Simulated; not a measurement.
# PtTe (zincblende): the equilibrium volume, part 2 of 2

At what volume is PtTe (zincblende) free of pressure? The start comes from a prototype table, not from a measured structure.

DFT r²SCAN, scalar-relativistic, plane waves, PAW (the target; the first runs use scalar-relativistic PBE). The steps go on from the part before.

**6. First run at r²SCAN**

The input, input.yaml:

```yaml
crystal:
  lattice:
    - [0.0, 3.0141906836, 3.0141906836]
    - [3.0141906836, 0.0, 3.0141906836]
    - [3.0141906836, 3.0141906836, 0.0]
  atoms:
    - { symbol: Pt, position: [0.0, 0.0, 0.0], spin: 2.0 }
    - { symbol: Te, position: [0.25, 0.25, 0.25] }
basis:
  ecutwfc: 500
  ecutrho_ratio: 4
kpoints:
  mp_grid: { grid: [10, 10, 10] }
hamiltonian:
  xc: r2scan
scf:
  occupations: { method: gaussian, width: 0.05 }
output:
  forces: true
  stress: true
  eigenvalues: true
  populations: true
magnetization:
  spin_polarized: true
```

Command:

```
$ dft run input.yaml --threads 2 --pin off --max-ram 2662MiB --backend cpu --events-out ev --progress --plain --runs-dir out
```

Log, cut to the lines that bear on the results:

```text
Warning: RAYON_NUM_THREADS=2 ignored (pool sized by the plan → 2); use --threads N
[...]
Pseudopotentials: kind: paw
Pseudopotential: Pt, paw, valence charge 18, recommended cutoff 500 eV (meta_gga), Pt.paw
Pseudopotential: Te, paw, valence charge 16, recommended cutoff 500 eV (meta_gga), Te.paw
Functional definition: r2SCAN
[...]
Crystal: 2 atoms, lattice volume = 54.770 Å³
Basis set: ecut = 500 eV, 1411 PW (Γ), exchange–correlation on 128×128×128 points (64 copies of the dense FFT grid, shifted against one another)
Bands: 22, of which v1, the nominal top of the filled ones, is band 17 counted from 1 (16 counted from 0)
Symmetry: 24 space group operations
Space group: F-43m (ITA 216), of the structure as read, at distance tolerance 3.8e-5 Å
Magnetic group: BNS 216.74 (UNI 1576), of the structure as read, at distance tolerance 3.8e-5 Å
k-points: 47 of 1000 (time reversal used)
[...]
Starting moments: Σ|m| = 2 μB on 1 of 2 sites
[...]
WARN: the starting moments were not kept: the SCF closed with an absolute magnetisation of 4.3e-6 μB, where they sum to 2 μB in size (1 site). That is at most 0.1 of that sum. Measured as dr2_m measures the in/out step, that magnetisation stands 2.5e-12 eV from none, at or under the [...]
SCF converged after 19 iterations
Magnetization: -0.0000 μB (17.0000 up, 17.0000 down)
Absolute magnetization: 0.0000 μB (∫|ρ↑−ρ↓|, with the PAW one-centre terms)
Spin contamination: 0.0000 ħ² per cell (⟨S²⟩ above its minimum at these occupations)
Per-site moments (μB) at R_I (Å): [(-1.5581737795353208e-6, 1.0767758528372928), (-7.854400310026896e-7, 1.0767758528372928)]
Free energy (F): -19531.840180 eV
[...]
E sigma→0 (E₀):  -19531.839227 eV
Entropy (-TS):   -0.001906 eV (-0.953 meV/atom)
Fermi energy:    11.024207 eV
[...]
--- Forces (eV/Å), atoms counted from 1 ---
  atom   1  Pt    -0.00000000    -0.00000000    -0.00000000
  atom   2  Te    -0.00000000     0.00000000    -0.00000000
[...]
--- Stress (GPa, compression-positive) ---
       -2.382770      -0.000000       0.000000
        0.000000      -2.382770      -0.000000
        0.000000      -0.000000      -2.382770
  P = ⅓ Tr σ = -2.3828 GPa (-23.828 kbar)
--- Band table (eV; the first three rows and the last of 94) ---
[... band rows left out ...]
[...]
--- Löwdin populations: 2 sites ---
  site symbol       q [e]    m [muB]
     0     Pt     17.8745    -0.0000
     1     Te     15.8899    -0.0000
  spilling = 0.006930 (of n_electrons = 34.000000)
```

Wall time 31 s (2 threads of Arm Neoverse V1, shared host); peak memory 0.57 GiB.

This gives: volume 27.385 Å³/atom, pressure -2.38 GPa, a metal on this mesh, no moment left.

**7. Volume 26.950 Å³/atom**

The input, input.yaml:

```yaml
crystal:
  lattice:
    - [0.0, 2.9981451471, 2.9981451471]
    - [2.9981451471, 0.0, 2.9981451471]
    - [2.9981451471, 2.9981451471, 0.0]
  atoms:
    - { symbol: Pt, position: [0.0, 0.0, 0.0], spin: 0.05 }
    - { symbol: Te, position: [0.25, 0.25, 0.25] }
basis:
  ecutwfc: 500
  ecutrho_ratio: 4
kpoints:
  mp_grid: { grid: [10, 10, 10] }
hamiltonian:
  xc: r2scan
scf:
  occupations: { method: gaussian, width: 0.05 }
output:
  forces: true
  stress: true
  eigenvalues: true
  populations: true
magnetization:
  spin_polarized: true
```

Command:

```
$ dft run input.yaml --threads 2 --pin off --max-ram 2662MiB --backend cpu --events-out ev --progress --plain --runs-dir out
```

Log, cut to the lines that bear on the results:

```text
Warning: RAYON_NUM_THREADS=2 ignored (pool sized by the plan → 2); use --threads N
[...]
Pseudopotentials: kind: paw
Pseudopotential: Pt, paw, valence charge 18, recommended cutoff 500 eV (meta_gga), Pt.paw
Pseudopotential: Te, paw, valence charge 16, recommended cutoff 500 eV (meta_gga), Te.paw
Functional definition: r2SCAN
[...]
Crystal: 2 atoms, lattice volume = 53.900 Å³
Basis set: ecut = 500 eV, 1363 PW (Γ), exchange–correlation on 128×128×128 points (64 copies of the dense FFT grid, shifted against one another)
Bands: 22, of which v1, the nominal top of the filled ones, is band 17 counted from 1 (16 counted from 0)
Symmetry: 24 space group operations
Space group: F-43m (ITA 216), of the structure as read, at distance tolerance 3.8e-5 Å
Magnetic group: BNS 216.74 (UNI 1576), of the structure as read, at distance tolerance 3.8e-5 Å
k-points: 47 of 1000 (time reversal used)
[...]
Starting moments: Σ|m| = 0.05 μB on 1 of 2 sites
[...]
WARN: the starting moments were not kept: the SCF closed with an absolute magnetisation of 6.2e-6 μB, where they sum to 0.05 μB in size (1 site). That is at most 0.1 of that sum. Measured as dr2_m measures the in/out step, that magnetisation stands 6.0e-12 eV from none, at or under the [...]
SCF converged after 15 iterations
Magnetization: -0.0000 μB (17.0000 up, 17.0000 down)
Absolute magnetization: 0.0000 μB (∫|ρ↑−ρ↓|, with the PAW one-centre terms)
Spin contamination: 0.0000 ħ² per cell (⟨S²⟩ above its minimum at these occupations)
Per-site moments (μB) at R_I (Å): [(-2.6359187964986225e-6, 1.0710438179189234), (-1.3028150182584351e-6, 1.0710438179189234)]
Free energy (F): -19531.849369 eV
[...]
E sigma→0 (E₀):  -19531.848460 eV
Entropy (-TS):   -0.001819 eV (-0.909 meV/atom)
Fermi energy:    11.305366 eV
[...]
--- Forces (eV/Å), atoms counted from 1 ---
  atom   1  Pt    -0.00000000     0.00000000    -0.00000000
  atom   2  Te    -0.00000000     0.00000000     0.00000000
[...]
--- Stress (GPa, compression-positive) ---
       -0.977879       0.000000       0.000000
       -0.000000      -0.977879      -0.000000
        0.000000      -0.000000      -0.977879
  P = ⅓ Tr σ = -0.9779 GPa (-9.779 kbar)
--- Band table (eV; the first three rows and the last of 94) ---
[... band rows left out ...]
[...]
--- Löwdin populations: 2 sites ---
  site symbol       q [e]    m [muB]
     0     Pt     17.8758    -0.0000
     1     Te     15.8841    -0.0000
  spilling = 0.007061 (of n_electrons = 34.000000)
```

It took 24 s on 2 threads of Arm Neoverse V1, shared host; peak memory 0.57 GiB.

In short: volume 26.950 Å³/atom, pressure -0.98 GPa, a metal on this mesh, no moment left.

**8. Stepping to 26.668 Å³/atom**

input.yaml: that of step 7 with these lines changed.

```diff
@@ -2,5 +2,5 @@
   lattice:
-    - [0.0, 2.9981451471, 2.9981451471]
-    - [2.9981451471, 0.0, 2.9981451471]
-    - [2.9981451471, 2.9981451471, 0.0]
+    - [0.0, 2.9876685032, 2.9876685032]
+    - [2.9876685032, 0.0, 2.9876685032]
+    - [2.9876685032, 2.9876685032, 0.0]
   atoms:
```

Command:

```
$ dft run input.yaml --threads 2 --pin off --max-ram 2662MiB --backend cpu --events-out ev --progress --plain --runs-dir out
```

Log, cut to the lines that bear on the results:

```text
Warning: RAYON_NUM_THREADS=2 ignored (pool sized by the plan → 2); use --threads N
[...]
Pseudopotentials: kind: paw
Pseudopotential: Pt, paw, valence charge 18, recommended cutoff 500 eV (meta_gga), Pt.paw
Pseudopotential: Te, paw, valence charge 16, recommended cutoff 500 eV (meta_gga), Te.paw
Functional definition: r2SCAN
[...]
Crystal: 2 atoms, lattice volume = 53.337 Å³
Basis set: ecut = 500 eV, 1363 PW (Γ), exchange–correlation on 128×128×128 points (64 copies of the dense FFT grid, shifted against one another)
Bands: 22, of which v1, the nominal top of the filled ones, is band 17 counted from 1 (16 counted from 0)
Symmetry: 24 space group operations
Space group: F-43m (ITA 216), of the structure as read, at distance tolerance 3.8e-5 Å
Magnetic group: BNS 216.74 (UNI 1576), of the structure as read, at distance tolerance 3.8e-5 Å
k-points: 47 of 1000 (time reversal used)
[...]
Starting moments: Σ|m| = 0.05 μB on 1 of 2 sites
[...]
WARN: the starting moments were not kept: the SCF closed with an absolute magnetisation of 5.9e-6 μB, where they sum to 0.05 μB in size (1 site). That is at most 0.1 of that sum. Measured as dr2_m measures the in/out step, that magnetisation stands 5.4e-12 eV from none, at or under the [...]
SCF converged after 15 iterations
Magnetization: -0.0000 μB (17.0000 up, 17.0000 down)
Absolute magnetization: 0.0000 μB (∫|ρ↑−ρ↓|, with the PAW one-centre terms)
Spin contamination: 0.0000 ħ² per cell (⟨S²⟩ above its minimum at these occupations)
Per-site moments (μB) at R_I (Å): [(-2.459576129813055e-6, 1.0673011890163546), (-1.2594720300838145e-6, 1.0673011890163546)]
Free energy (F): -19531.851087 eV
[...]
E sigma→0 (E₀):  -19531.850195 eV
Entropy (-TS):   -0.001784 eV (-0.892 meV/atom)
Fermi energy:    11.492005 eV
[...]
--- Forces (eV/Å), atoms counted from 1 ---
  atom   1  Pt    -0.00000000    -0.00000000    -0.00000000
  atom   2  Te    -0.00000000     0.00000000     0.00000000
[...]
--- Stress (GPa, compression-positive) ---
        0.011505      -0.000000       0.000000
        0.000000       0.011505      -0.000000
        0.000000      -0.000000       0.011505
  P = ⅓ Tr σ = 0.0115 GPa (0.115 kbar)
--- Band table (eV; the first three rows and the last of 94) ---
[... band rows left out ...]
[...]
--- Löwdin populations: 2 sites ---
  site symbol       q [e]    m [muB]
     0     Pt     17.8767    -0.0000
     1     Te     15.8803    -0.0000
  spilling = 0.007147 (of n_electrons = 34.000000)
```

It took 24 s on 2 threads of Arm Neoverse V1, shared host; peak memory 0.59 GiB.

Result: volume 26.668 Å³/atom, pressure 0.01 GPa, no gap, no moment left.

**9. Pressure against volume so far**

```tsv
step	level	mesh	relaxed	volume (Å³/atom)	pressure (GPa)
2	PBE	6×6×6	nothing	33.501	-10.18
3	PBE	6×6×6	nothing	31.227	-7.96
4	PBE	6×6×6	nothing	28.105	-1.97
5	PBE	6×6×6	nothing	27.385	0.14
6	r²SCAN	10×10×10	nothing	27.385	-2.38
7	r²SCAN	10×10×10	nothing	26.950	-0.98
8	r²SCAN	10×10×10	nothing	26.668	0.01
```

The cell before and after:

| cell as typed | before | after | change |
| --- | --- | --- | --- |
| a (Å) | 4.559 | 4.225 | -7.3 % |
| b (Å) | 4.559 | 4.225 | -7.3 % |
| c (Å) | 4.559 | 4.225 | -7.3 % |
| volume (Å³/atom) | 33.501 | 26.668 | -20.4 % |
| shortest distance (Å) | 2.792 | 2.587 | -7.3 % |
| space group | F-43m | F-43m | same |

**10. Results**

The summary covers parts 1 to 2. Changes of volume or cell count from the first structure of part 1.

```
         quantity                                                                      value
           volume                                                             26.668 Å³/atom
         pressure                                                                   0.01 GPa
conventional cell  a = 5.975 Å, b = 5.975 Å, c = 5.975 Å, α = 90.00°, β = 90.00°, γ = 90.00°
  gap on the mesh                                                               none (metal)
```

What this shows: From the first run shown, the volume went from 33.50 to 26.67 Å³/atom (-20.4 %) in 7 runs, where the pressure is zero within 0.01 GPa. Spin–orbit coupling is left out, though the cell holds Pt; in elements this heavy it can shift levels and gaps by tenths of an eV. A run loses the moments it was seeded with; other starts can end magnetic.
